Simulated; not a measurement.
**MgCd3Se4: from a guess to a relaxed structure**

Where does this trial cell of MgCd3Se4 go when cell and atoms are let free?

Method: DFT PBE, scalar-relativistic, plane waves, PAW.

## 1. Starting point

Symmetry: P4/mmm, No. 123, tetragonal system. The conventional cell has a = 4.149 Å, b = 4.149 Å, c = 11.735 Å, α = 90.00°, β = 90.00°, γ = 90.00°. Mg (site symmetry 4/mmm) is surrounded by 6 Se at 2.93 Å. Cd (site symmetry 4mm) has 6 Se at 2.93 Å as nearest neighbours. Cd (site symmetry 4/mmm) has 6 Se at 2.93 Å as nearest neighbours. Around Se (site symmetry 4/mmm) lie 4 Mg at 2.93 Å and 2 Cd at 2.93 Å. Se (site symmetry 4mm) is surrounded by 5 Cd at 2.93 Å and 1 Mg at 2.93 Å. Around Se (site symmetry 4/mmm) lie 6 Cd at 2.93 Å.

Structure file:

```
CELL_PARAMETERS angstrom
4.14906 0.00000 0.00000
0.00000 4.14906 0.00000
0.00000 0.00000 11.73531
ATOMIC_POSITIONS crystal
Mg 0.50000 0.50000 0.00000
Cd 0.00000 0.00000 0.75000
Cd 0.00000 0.00000 0.25000
Cd 0.50000 0.50000 0.50000
Se 0.00000 0.00000 0.00000
Se 0.50000 0.50000 0.25000
Se 0.00000 0.00000 0.50000
Se 0.50000 0.50000 0.75000
```

The start is an ordering of an alloy on its end members' structure types: elements ordered on the sites of the MgSe type, Cd/Mg on Mg (P4/mmm, No. 123).

## 2. A first look at the guess

input.yaml reads:

```yaml
crystal:
  lattice:
    - [4.14905936, 0.0, 0.0]
    - [0.0, 4.14905936, 0.0]
    - [0.0, 0.0, 11.73531204]
  atoms:
    - { symbol: Mg, position: [0.5, 0.5, 0.0] }
    - { symbol: Cd, position: [0.0, 0.0, 0.75] }
    - { symbol: Cd, position: [0.0, 0.0, 0.25] }
    - { symbol: Cd, position: [0.5, 0.5, 0.5] }
    - { symbol: Se, position: [0.0, 0.0, 0.0] }
    - { symbol: Se, position: [0.5, 0.5, 0.25] }
    - { symbol: Se, position: [0.0, 0.0, 0.5] }
    - { symbol: Se, position: [0.5, 0.5, 0.75] }
basis:
  ecutwfc: 420
kpoints:
  mp_grid: { grid: [4, 4, 2] }
hamiltonian:
  xc: pbe
scf:
  occupations: { method: gaussian, width: 0.1 }
  lower_state_search: "off"
output:
  forces: true
  stress: true
  eigenvalues: true
```

On the command line:

```
> dft run input.yaml --threads 1 --pin off --max-ram 2560MiB --backend cpu --events-out ev --progress --plain --runs-dir out
```

Output, cut to the lines that bear on the results:

```text
Warning: RAYON_NUM_THREADS=1 ignored (pool sized by the plan → 1); use --threads N
[...]
Pseudopotentials: kind: paw
Pseudopotential: Mg, paw, valence charge 10, recommended cutoff 420 eV (normal), Mg.paw
Pseudopotential: Cd, paw, valence charge 20, recommended cutoff 420 eV (normal), Cd.paw
Pseudopotential: Se, paw, valence charge 16, recommended cutoff 420 eV (normal), Se.paw
Functional definition: PBE
[...]
Crystal: 8 atoms, lattice volume = 202.020 Å³
Basis set: ecut = 420 eV, 3911 PW (Γ), exchange–correlation on 60×60×160 points (8 copies of the dense FFT grid, shifted against one another)
Bands: 81, of which v1, the nominal top of the filled ones, is band 67 counted from 1 (66 counted from 0)
[...]
Entropy (-TS):   -0.013088 eV (-1.636 meV/atom)
Fermi energy:    8.158675 eV
[...]
--- Forces (eV/Å), atoms counted from 1 ---
  atom   1  Mg     0.00000000    -0.00000000     0.00000000
  atom   2  Cd     0.00000000     0.00000000     0.01293325
  atom   3  Cd     0.00000000     0.00000000    -0.01293325
  atom   4  Cd     0.00000000     0.00000000     0.00000000
  atom   5  Se    -0.00000000     0.00000000     0.00000000
  atom   6  Se     0.00000000     0.00000000    -0.16394329
  atom   7  Se    -0.00000000    -0.00000000     0.00000000
  atom   8  Se     0.00000000     0.00000000     0.16394329
[...]
--- Stress (GPa, compression-positive) ---
       -4.190969       0.000000       0.000000
        0.000000      -4.190969       0.000000
        0.000000       0.000000      -4.678845
  P = ⅓ Tr σ = -4.3536 GPa (-43.536 kbar)
--- Band table (eV; the first three rows and the last of 12) ---
[...]
```

Run time: 7.9 s. Hardware: 1 thread of Arm Neoverse V2, shared host; peak memory 0.5 GiB.

Read-out: pressure -4.4 GPa, largest force 0.16 eV/Å, gap on this mesh none (metal). A guess like this is first relaxed loosely on the coarse mesh.

(Continued in part 2 of 3.)
